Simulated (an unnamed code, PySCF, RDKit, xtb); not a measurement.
# Which structure has the formula C2H2BeO?, part 2 of 2

Only the formula C2H2BeO is given. Aim: find the structure of lowest free energy at 298.15 K, then its properties.

xtb, the unnamed code and PySCF; isolated molecules. The steps go on from the part before.

### 10 Last filter: a higher level

Single points at CCSD(T)/def2-TZVPP on the refined geometries decide the order.

c499a, CCSD(T)/def2-TZVPP:

Input file input.yaml:

```yaml
crystal:
  periodic: [false, false, false]
  atoms:
    - symbol: C
      position_ang: [-0.001927, 0.008459, -2.068901]
    - symbol: C
      position_ang: [-0.000324, -0.003405, -0.836463]
    - symbol: Be
      position_ang: [0.001786, -0.018894, 0.794709]
    - symbol: O
      position_ang: [0.003727, -0.061678, 2.191733]
    - symbol: H
      position_ang: [0.002095, 0.293554, 3.084148]
    - symbol: H
      position_ang: [-0.003328, 0.018461, -3.150289]
basis:
  gaussian:
    orbitals: def2-TZVPP
correlation:
  method: ccsd_t
  frozen_orbitals: {C: 1, O: 1, Be: 0, H: 0}
```

On the command line:

```console
dft run input.yaml --threads 1 --pin off --max-ram 2610MiB --events-out events.jsonl --progress --plain --runs-dir runs
```

Standard output, shortened:

```text
Warning: RAYON_NUM_THREADS=1 ignored (pool sized by the plan → 1); use --threads N
Functional definition: HF
  name "HF"
[...]
900 factors; integrals over basis functions are off by at most 1.2e-3 eV
[...]
mean field -4530.20338366 eV, -166.4819036675 hartree, gradient 1.5e-6 eV, S^2 0.000000; 0 other end points of the search recorded, 0 dependent functions left out
3 core orbitals not correlated: weight in the atoms' cores, before any rotation towards them, 1.000 or more for the frozen orbitals, at most 0.000 for the correlated occupied ones
reference -4530.20338366 eV, -166.4819036675 hartree; 10, 10 occupied and 127, 127 virtual orbitals, 900 factors
second order -16.60403524 eV of doubles, -0.00000000 eV of singles
cycle   1  -16.44621408 eV  change    1.6e-1 eV  update   9.8e-2
[...]
cycle   9  -16.97901947 eV  change   -1.8e-5 eV  update   1.6e-5
perturbative correction -0.74150275 eV, -0.0272497234 hartree
Total energy: -4547.92390588 eV, -167.1331208476 hartree
```

It took 53 s on 1 thread of AMD EPYC (Zen 3), shared host; peak memory 0.87 GiB.

### 11 c065a at CCSD(T)/def2-TZVPP

Input file input.yaml:

```yaml
crystal:
  periodic: [false, false, false]
  atoms:
    - {symbol: C, position_ang: [0.570543, 0.539770, -1.545178]}
    - {symbol: C, position_ang: [-0.417436, -0.160600, -2.091577]}
    - {symbol: Be, position_ang: [-1.502188, -1.036509, -1.210668]}
    - {symbol: O, position_ang: [1.426551, 1.142022, -1.008591]}
    - {symbol: H, position_ang: [-2.381896, -1.745971, -0.508677]}
    - {symbol: H, position_ang: [-0.479083, -0.127053, -3.195372]}
basis:
  gaussian: {orbitals: def2-TZVPP}
correlation: {method: ccsd_t, frozen_orbitals: {C: 1, O: 1, Be: 0, H: 0}}
```

On the command line:

```console
dft run input.yaml --threads 1 --pin off --max-ram 2610MiB --events-out events.jsonl --progress --plain --runs-dir runs
```

Standard output, shortened:

```text
Warning: RAYON_NUM_THREADS=1 ignored (pool sized by the plan → 1); use --threads N
[... 2 set-up lines as earlier in the session ...]
[...]
898 factors; integrals over basis functions are off by at most 1.1e-3 eV
[...]
mean field -4529.00338834 eV, -166.4378046529 hartree, gradient 8.0e-6 eV, S^2 0.000000; 0 other end points of the search recorded, 0 dependent functions left out
3 core orbitals not correlated: weight in the atoms' cores, before any rotation towards them, 1.000 or more for the frozen orbitals, at most 0.000 for the correlated occupied ones
reference -4529.00338834 eV, -166.4378046529 hartree; 10, 10 occupied and 127, 127 virtual orbitals, 898 factors
second order -16.47495306 eV of doubles, -0.00000000 eV of singles
cycle   1  -16.24377873 eV  change    2.3e-1 eV  update   1.2e-1
[...]
cycle  10  -16.86592104 eV  change    6.9e-6 eV  update   1.5e-5
perturbative correction -0.79681294 eV, -0.0292823356 hartree
Total energy: -4546.66612233 eV, -167.0868981546 hartree
```

Run time: 51 s. Hardware: 1 thread of AMD EPYC (Zen 3), shared host; peak memory 0.88 GiB.

### 12 Putting it together

Energies in kcal/mol from c499a; G adds the thermal terms to the CCSD(T)/def2-TZVPP energy. The columns left of the relaxed level are at the tight-binding geometries.

| label | SMILES | spin | GFN2-xTB | HF/STO-3G | r2SCAN-D4/def2-SVP | BLYP-D3(BJ)/def2-SVP | HF/def2-TZVPP | MP2/def2-TZVPP | CCSD(T)/def2-TZVPP | G | share at equilibrium | T1 |
| --- | --- | --- | --- | --- | --- | --- | --- | --- | --- | --- | --- | --- |
| c499a | C#[C][Be][OH] | singlet | 0.0 | 0.0 | 0.0 | 0.0 | 0.0 | 0.0 | 0.0 | 0.0 | 100.0 % | 0.013 |
| c065a | [BeH][CH]=C=O | singlet | -2.8 | 40.5 | 23.8 | 20.7 | 27.7 | 30.6 | 29.0 | 27.4 | < 0.1 % | 0.017 |

Lowest found: c499a, `C#[C][Be][OH]`, a singlet. Bond lengths: C1–C2 1.232 Å, C2–Be3 1.631 Å, Be3–O4 1.398 Å, O4–H5 0.961 Å, C1–H6 1.081 Å. Angles: C1–C2–Be3 180.0°, C2–Be3–O4 178.8°, C2–C1–H6 180.0°, Be3–O4–H5 156.5°.

```xyz
6

C    -0.0019    0.0085   -2.0689
C    -0.0003   -0.0034   -0.8365
Be    0.0018   -0.0189    0.7947
O     0.0037   -0.0617    2.1917
H     0.0021    0.2936    3.0841
H    -0.0033    0.0185   -3.1503
```

### 13 Density, orbitals and dipole (PBE0/def2-TZVPD)

Input file input.yaml:

```yaml
crystal:
  periodic: [false, false, false]
  atoms:
    - {symbol: C, position_ang: [-0.001927, 0.008459, -2.068901]}
    - {symbol: C, position_ang: [-0.000324, -0.003405, -0.836463]}
    - {symbol: Be, position_ang: [0.001786, -0.018894, 0.794709]}
    - {symbol: O, position_ang: [0.003727, -0.061678, 2.191733]}
    - {symbol: H, position_ang: [0.002095, 0.293554, 3.084148]}
    - {symbol: H, position_ang: [-0.003328, 0.018461, -3.150289]}
basis:
  gaussian:
    orbitals: def2-TZVPD
hamiltonian:
  xc: {name: PBE0}
output: {forces: true, orbitals: {seedname: orbitals}}
```

On the command line:

```console
dft run input.yaml --threads 1 --pin off --max-ram 2610MiB --events-out events.jsonl --progress --plain --runs-dir runs
```

Standard output, shortened:

```text
Warning: RAYON_NUM_THREADS=1 ignored (pool sized by the plan → 1); use --threads N
Functional definition: PBE0
  name "PBE0"
[...]
791 factors; their error is unknown
[...]
mean field -4551.10176724 eV, -167.2499050986 hartree, gradient 1.6e-5 eV, S^2 0.000000; 0 other end points of the search recorded, 0 dependent functions left out
[...]
reference -4551.10180647 eV, -167.2499065402 hartree; 13, 13 occupied and 141, 141 virtual orbitals, 791 factors
Total energy: -4551.10180647 eV, -167.2499065402 hartree
Atom 0 at    -0.001927     0.008459    -2.068901 Å, force     0.002035    -0.012696     1.567722 eV/Å
Atom 1 at    -0.000324    -0.003405    -0.836463 Å, force    -0.002844     0.004635    -2.333543 eV/Å
Atom 2 at     0.001786    -0.018894     0.794709 Å, force    -0.000013     0.073712     0.561761 eV/Å
Atom 3 at     0.003727    -0.061678     2.191733 Å, force    -0.000719     0.176322     0.473471 eV/Å
Atom 4 at     0.002095     0.293554     3.084148 Å, force     0.000840    -0.237134    -0.818285 eV/Å
Atom 5 at    -0.003328     0.018461    -3.150289 Å, force     0.000702    -0.004840     0.548875 eV/Å
Dipole moment:    -0.000769     0.128461     0.149301 e Å
```

Run time: 9.3 s. Hardware: 1 thread of AMD EPYC (Zen 3), shared host.

### 14 Frequencies after a tight-binding relaxation (GFN2-xTB)

Input file start.xyz:

```xyz
6
c499a
C     -0.001927     0.008459    -2.068901
C     -0.000324    -0.003405    -0.836463
Be     0.001786    -0.018894     0.794709
O      0.003727    -0.061678     2.191733
H      0.002095     0.293554     3.084148
H     -0.003328     0.018461    -3.150289
```

On the command line:

```console
xtb start.xyz --gfn 2 --ohess tight
```

Standard output, shortened:

```text
* xtb version 6.7.1
[...]
          :  # basis functions                  18          :
[...]
          :  # electrons                        18          :
[...]
          :  Hamiltonian                  GFN2-xTB          :
[...]
          :  net charge                          0          :
          :  unpaired electrons                  0          :
[...]
   *** convergence criteria satisfied after 34 iterations ***
[...]
   *** GEOMETRY OPTIMIZATION CONVERGED AFTER 13 ITERATIONS ***
[...]
   *** convergence criteria satisfied after 3 iterations ***
[...]
         ::                     SUMMARY                     ::
         :::::::::::::::::::::::::::::::::::::::::::::::::::::
         :: total energy             -10.010686209241 Eh    ::
         :: gradient norm              0.000612321299 Eh/a0 ::
         :: HOMO-LUMO gap              5.971710006180 eV    ::
         ::.................................................::
         :: SCC energy               -10.198086448695 Eh    ::
         :: -> isotropic ES           -0.011019170883 Eh    ::
         :: -> anisotropic ES          0.003158178303 Eh    ::
         :: -> anisotropic XC          0.004355409144 Eh    ::
         :: -> dispersion             -0.001708138991 Eh    ::
         :: repulsion energy           0.187400239454 Eh    ::
         :: add. restraining           0.000000000000 Eh    ::
         :: total charge              -0.000000000000 e     ::
         :::::::::::::::::::::::::::::::::::::::::::::::::::::
[...]
         9        2.0000           -0.3930707             -10.6960 (HOMO)
        10                         -0.1736144              -4.7243 (LUMO)
[...]
     #   Z          covCN         q      C6AA      α(0)
     1   6 C        1.910    -0.083    33.371     9.329
     2   6 C        1.822    -0.216    37.535     9.899
     3   4 Be       1.574     0.571    14.817     9.237
     4   8 O        1.538    -0.609    25.468     6.808
     5   1 H        0.807     0.282     0.778     1.385
     6   1 H        0.928     0.054     2.268     2.355
[...]
          | TOTAL ENERGY              -10.010686209241 Eh   |
          | TOTAL ENTHALPY             -9.971658798444 Eh   |
          | TOTAL FREE ENERGY         -10.001134724853 Eh   |
          | GRADIENT NORM               0.000612342420 Eh/α |
[...]
```

### 15 Electronic excitations (TD-B3LYP/def2-SVPD)

An in-house driver calls PySCF's response routines at TD-B3LYP/def2-SVPD; it has no typed input.

Standard output:

```text
coarse grid: 5560 points
cycle   1  E = -167.1128235819  dE =  3.266e-01  |g| = 8.455e-01  |ddm| = 9.276e+00
cycle   2  E = -166.6718700043  dE =  4.410e-01  |g| = 1.657e+00  |ddm| = 2.756e+00
cycle   3  E = -167.2520256717  dE = -5.802e-01  |g| = 1.760e-01  |ddm| = 1.646e+00
cycle   4  E = -167.2588802147  dE = -6.855e-03  |g| = 8.758e-02  |ddm| = 3.470e-01
cycle   5  E = -167.2601484820  dE = -1.268e-03  |g| = 5.819e-02  |ddm| = 2.145e-01
cycle   6  E = -167.2610238057  dE = -8.753e-04  |g| = 5.719e-03  |ddm| = 8.005e-02
cycle   7  E = -167.2610317999  dE = -7.994e-06  |g| = 9.856e-04  |ddm| = 2.627e-02
final grid: 55400 points
cycle   8  E = -167.2905699720  dE = -3.709e-05  |g| = 3.183e-03  |ddm| = 9.205e-02
cycle   9  E = -167.2905668388  dE =  3.133e-06  |g| = 4.738e-03  |ddm| = 1.644e-02
cycle  10  E = -167.2905722313  dE = -5.393e-06  |g| = 1.410e-03  |ddm| = 8.093e-03
cycle  11  E = -167.2905727195  dE = -4.882e-07  |g| = 3.604e-04  |ddm| = 2.045e-03
cycle  12  E = -167.2905727445  dE = -2.500e-08  |g| = 1.726e-04  |ddm| = 6.568e-04
cycle  13  E = -167.2905727511  dE = -6.556e-09  |g| = 1.567e-05  |ddm| = 2.535e-04
cycle  14  E = -167.2905727511  dE = -5.139e-11  |g| = 1.819e-06  |ddm| = 3.849e-05
converged SCF energy = -167.2905727511

Static polarisability (au): isotropic 40.774, principal 30.253 30.330 61.738

Singlet excitations
state   eV       nm        f      main configurations
  1   5.5377    223.9   0.00000   H->L 0.63, H-1->L+1 0.35
  2   5.6970    217.6   0.00004   H-1->L 0.50, H->L+1 0.48
  3   5.7005    217.5   0.00001   H-1->L+1 0.63, H->L 0.35
  4   6.7011    185.0   0.00664   H->L+2 0.97
  5   6.7136    184.7   0.00826   H-1->L+2 0.97
  6   7.6235    162.6   0.06604   H->L+3 0.74, H-2->L 0.22
  7   7.6301    162.5   0.01611   H-2->L 0.74, H->L+3 0.22
  8   7.6343    162.4   0.07968   H-1->L+3 0.96

Triplet excitations (Tamm-Dancoff, eV): 4.5558 4.9519 4.9528
```

The roots found:

| excited state | energy (eV) | strength |
| --- | --- | --- |
| 1 | 5.538 | 0.0000 |
| 2 | 5.697 | 0.0000 |
| 3 | 5.700 | 0.0000 |
| 4 | 6.701 | 0.0066 |
| 5 | 6.714 | 0.0083 |
| 6 | 7.623 | 0.0660 |
| 7 | 7.630 | 0.0161 |
| 8 | 7.634 | 0.0797 |

### 16 NMR shieldings (GIAO PBE0/pcSseg-1)

An in-house driver calls PySCF's response routines at GIAO PBE0/pcSseg-1; it has no typed input.

Standard output:

```text
coarse grid: 5560 points
cycle   1  E = -167.0071486097  dE =  3.414e-01  |g| = 8.179e-01  |ddm| = 2.272e+00
cycle   2  E = -166.7537785375  dE =  2.534e-01  |g| = 1.381e+00  |ddm| = 1.130e+00
cycle   3  E = -167.1304849683  dE = -3.767e-01  |g| = 1.558e-01  |ddm| = 7.496e-01
cycle   4  E = -167.1355223761  dE = -5.037e-03  |g| = 7.231e-02  |ddm| = 1.475e-01
cycle   5  E = -167.1364346414  dE = -9.123e-04  |g| = 4.257e-02  |ddm| = 7.091e-02
cycle   6  E = -167.1368913855  dE = -4.567e-04  |g| = 4.341e-03  |ddm| = 2.806e-02
cycle   7  E = -167.1368958263  dE = -4.441e-06  |g| = 7.042e-04  |ddm| = 3.700e-03
final grid: 55400 points
cycle   8  E = -167.1622104708  dE = -2.769e-05  |g| = 6.630e-03  |ddm| = 2.468e-02
cycle   9  E = -167.1622008828  dE =  9.588e-06  |g| = 9.838e-03  |ddm| = 9.326e-03
cycle  10  E = -167.1622193760  dE = -1.849e-05  |g| = 1.105e-03  |ddm| = 5.133e-03
cycle  11  E = -167.1622196248  dE = -2.488e-07  |g| = 3.894e-04  |ddm| = 8.737e-04
cycle  12  E = -167.1622196514  dE = -2.669e-08  |g| = 2.147e-04  |ddm| = 3.581e-04
cycle  13  E = -167.1622196635  dE = -1.205e-08  |g| = 1.106e-05  |ddm| = 1.580e-04
cycle  14  E = -167.1622196635  dE = -2.757e-11  |g| = 9.826e-07  |ddm| = 8.337e-06
converged SCF energy = -167.1622196635

GIAO shielding tensors (ppm)
atom      isotropic    diamagn.    paramagn.     s11        s22        s33       span
  0 C       81.702     262.587    -180.886    -17.196    -17.028    279.329    296.525
  1 C       91.660     250.419    -158.759     -3.851     -3.727    282.558    286.409
  2 Be     109.436     149.747     -40.312     82.107     82.341    163.860     81.753
  3 O      302.635     391.696     -89.061    240.851    257.221    409.834    168.983
  4 H       29.135      30.613      -1.478     21.286     21.334     44.785     23.499
  5 H       29.504      30.860      -1.356     24.138     24.146     40.230     16.092
```

Isotropic shieldings, averaged over atoms that the bond graph makes equivalent (absolute, not shifts):

| atoms | shielding (ppm) |
| --- | --- |
| C1 | 81.7 |
| C2 | 91.7 |
| Be3 | 109.4 |
| O4 | 302.6 |
| H5 | 29.14 |
| H6 | 29.50 |

### 17 The cation at the same geometry (PBE0/def2-TZVPD)

input.yaml: that of step 13 with these lines changed.

```diff
@@ -12,4 +12,7 @@
     orbitals: def2-TZVPD
+total_charge: 1
+magnetization:
+  spin_polarized: true
+  initial_magnetization: 1
 hamiltonian:
-  xc: {name: PBE0}
-output: {forces: true, orbitals: {seedname: orbitals}}
+  xc: pbe0
```

On the command line:

```console
dft run input.yaml --threads 1 --pin off --max-ram 2610MiB --events-out events.jsonl --progress --plain --runs-dir runs
```

Standard output:

```text
Warning: RAYON_NUM_THREADS=1 ignored (pool sized by the plan → 1); use --threads N
[... 2 set-up lines as earlier in the session ...]
  parameter a = 0.25
  parameter kappa = 0.804
  parameter beta = 0.06672455060314922
  exchange = (1 - a)*pbe_x(kappa = kappa, mu = beta*pi^2/3) + a*exact_x
  correlation = pbe_c(beta = beta)
791 factors; their error is unknown
mean field evaluation 1: about -4525.8761 eV, gradient 6.6e1 eV
mean field evaluation 2: about -4414.7283 eV, gradient 1.3e2 eV
mean field evaluation 4: about -4539.9785 eV, gradient 1.1e1 eV
mean field evaluation 8: about -4540.6132 eV, gradient 4.8e-1 eV
mean field evaluation 16: about -4540.6190 eV, gradient 2.3e-3 eV
mean field evaluation 32: about -4540.6482 eV, gradient 1.2e-1 eV
mean field -4540.64862238 eV, -166.8657591105 hartree, gradient 9.1e-6 eV, S^2 0.757487; 4 other end points of the search recorded, 0 dependent functions left out
reference -4540.64865746 eV, -166.8657603993 hartree; 13, 12 occupied and 141, 142 virtual orbitals, 791 factors
Total energy: -4540.64865746 eV, -166.8657603993 hartree
```

It took 79 s on 1 thread of AMD EPYC (Zen 3), shared host.

Difference from the parent: 10.45 eV.

### 18 The anion at the same geometry (PBE0/def2-TZVPD)

input.yaml: that of step 17 with these lines changed.

```diff
@@ -12,3 +12,3 @@
     orbitals: def2-TZVPD
-total_charge: 1
+total_charge: -1
 magnetization:
@@ -17,2 +17,4 @@
 hamiltonian:
-  xc: pbe0
+  xc: {name: PBE0}
+scf:
+  lower_state_search: "off"
```

On the command line:

```console
dft run input.yaml --threads 1 --pin off --max-ram 2610MiB --events-out events.jsonl --progress --plain --runs-dir runs
```

Standard output, shortened:

```text
Warning: RAYON_NUM_THREADS=1 ignored (pool sized by the plan → 1); use --threads N
[... 2 set-up lines as earlier in the session ...]
[...]
791 factors; their error is unknown
[...]
a density is far from that of the atoms, so the factors are made again for it
1077 factors; integrals over basis functions are off by at most 1.0e-3 eV
mean field -4550.41946479 eV, -167.2248309461 hartree, gradient 2.0e-6 eV, S^2 0.750214; 0 other end points of the search recorded, 0 dependent functions left out
reference -4550.41950223 eV, -167.2248323218 hartree; 14, 13 occupied and 140, 141 virtual orbitals, 1077 factors
Total energy: -4550.41950223 eV, -167.2248323218 hartree
Checks for a lower state left out: stability, starts, cluster_reference, orbital_swaps, neighbouring_geometries, increment
```

It took 20 s on 1 thread of AMD EPYC (Zen 3), shared host.

Parent less the species with the added electron: -0.68 eV. The extra electron isn't bound at this geometry, so the number measures the basis, not the molecule.

### 19 The triplet at the same geometry (PBE0/def2-TZVPD)

input.yaml: that of step 18 with these lines changed.

```diff
@@ -12,9 +12,6 @@
     orbitals: def2-TZVPD
-total_charge: -1
 magnetization:
   spin_polarized: true
-  initial_magnetization: 1
+  initial_magnetization: 2
 hamiltonian:
   xc: {name: PBE0}
-scf:
-  lower_state_search: "off"
```

On the command line:

```console
dft run input.yaml --threads 1 --pin off --max-ram 2610MiB --events-out events.jsonl --progress --plain --runs-dir runs
```

Standard output, shortened:

```text
Warning: RAYON_NUM_THREADS=1 ignored (pool sized by the plan → 1); use --threads N
[... 7 set-up lines as earlier in the session ...]
791 factors; their error is unknown
mean field evaluation 1: about -4537.5958 eV, gradient 4.7e1 eV
mean field evaluation 2: about -4523.6723 eV, gradient 7.5e1 eV
mean field evaluation 4: about -4545.7627 eV, gradient 3.5e0 eV
mean field evaluation 8: about -4545.8320 eV, gradient 1.5e-1 eV
mean field evaluation 16: about -4545.8384 eV, gradient 1.5e-1 eV
mean field evaluation 32: about -4546.4459 eV, gradient 4.1e-2 eV
mean field evaluation 64: about -4546.4458 eV, gradient 3.6e-3 eV
mean field -4546.44591569 eV, -167.0788057099 hartree, gradient 2.4e-6 eV, S^2 2.006840; 4 other end points of the search recorded, 0 dependent functions left out
reference -4546.44595665 eV, -167.0788072151 hartree; 14, 12 occupied and 140, 142 virtual orbitals, 791 factors
Total energy: -4546.44595665 eV, -167.0788072151 hartree
```

Run time: 2.1 min. Hardware: 1 thread of AMD EPYC (Zen 3), shared host.

It lies 4.66 eV above the singlet.

### 20 Stability of the closed-shell solution (PBE0/def2-SVP)

Input file calc.py:

```python
# C#[C][Be][OH]
from pyscf import gto, dft

mol = gto.Mole()
mol.atom = [
    ('C', (-0.001927, 0.008459, -2.068901)),
    ('C', (-0.000324, -0.003405, -0.836463)),
    ('Be', (0.001786, -0.018894, 0.794709)),
    ('O', (0.003727, -0.061678, 2.191733)),
    ('H', (0.002095, 0.293554, 3.084148)),
    ('H', (-0.003328, 0.018461, -3.150289)),
]
mol.max_memory = 1860
mol.verbose = 3
mol.spin = 0
mol.basis = 'def2-svp'
mol.build()

mf = dft.RKS(mol)
mf.xc = 'pbe0'
mf = mf.density_fit(auxbasis='def2-universal-jkfit')
mf.grids.level = 3
mf.max_cycle = 100
mf.kernel()
if not mf.converged:
    mf = mf.newton().run(mf.mo_coeff, mf.mo_occ)

energy = mf.e_tot
print('E(%s) = %.9f' % ('PBE0', energy))
mo_i, mo_e, stable_i, stable_e = mf.stability(internal=True, external=True, return_status=True)
print('stable: internal', stable_i, 'external', stable_e)
```

On the command line:

```console
OMP_NUM_THREADS=1 python calc.py
```

Standard output:

```text
converged SCF energy = -167.054384230391
E(PBE0) = -167.054384230
<class 'pyscf.df.df_jk.DFRKS'> wavefunction is stable in the internal stability analysis
<class 'pyscf.df.df_jk.DFRKS'> wavefunction is stable in the real -> complex stability analysis
<class 'pyscf.df.df_jk.DFRKS'> wavefunction is stable in the RHF/RKS -> UHF/UKS stability analysis
stable: internal True external True
```

### 21 What came out

What follows sums up all 2 parts.

| quantity | value |
| --- | --- |
| lowest structure found | C#[C][Be][OH], singlet |
| next finalist | [BeH][CH]=C=O, singlet, 27.4 kcal/mol higher in G |
| share at equilibrium, among the finalists | 100.0 % |
| funnel | 56 starts, 32 minima at GFN2-xTB, 8 screening runs, 3 relaxed, 2 ranked |
| harmonic wavenumbers, lowest and highest (BLYP-D3(BJ)/def2-SVP) | 140 and 3951 cm⁻¹ |
| rotational constants, same geometry | 133.6, 0.1047, 0.1047 cm⁻¹ |
| dipole moment (PBE0/def2-TZVPD) | 0.95 D |
| HOMO energy (PBE0/def2-TZVPD) | -8.03 eV |
| LUMO energy (PBE0/def2-TZVPD) | -0.39 eV |
| HOMO–LUMO gap (PBE0/def2-TZVPD) | 7.64 eV |
| lowest excitation (TD-B3LYP/def2-SVPD) | 5.54 eV (f = 0.000) |
| lowest triplet excitation, same level, Tamm-Dancoff | 4.56 eV |
| vertical ionisation energy | 10.45 eV |
| vertical electron affinity | -0.68 eV (unbound: the value depends on the basis) |
| vertical triplet less singlet | +4.66 eV |

What this shows: The lowest structure found is `C#[C][Be][OH]`. Among the finalists first place is clear (27.4 kcal/mol); structures outside the list aren't covered. HF/STO-3G, r2SCAN-D4/def2-SVP, BLYP-D3(BJ)/def2-SVP, HF/def2-TZVPP and MP2/def2-TZVPP already put its bonding pattern lowest among the structures in one piece; GFN2-xTB favours the singlet [BeH][O]C#C (c496a, not a finalist). One minimum inside the window was never screened. Lowest found is not proven lowest: the search is finite, and each finalist counts with one conformer. Patterns outside the rules of the enumeration were met only by chance.
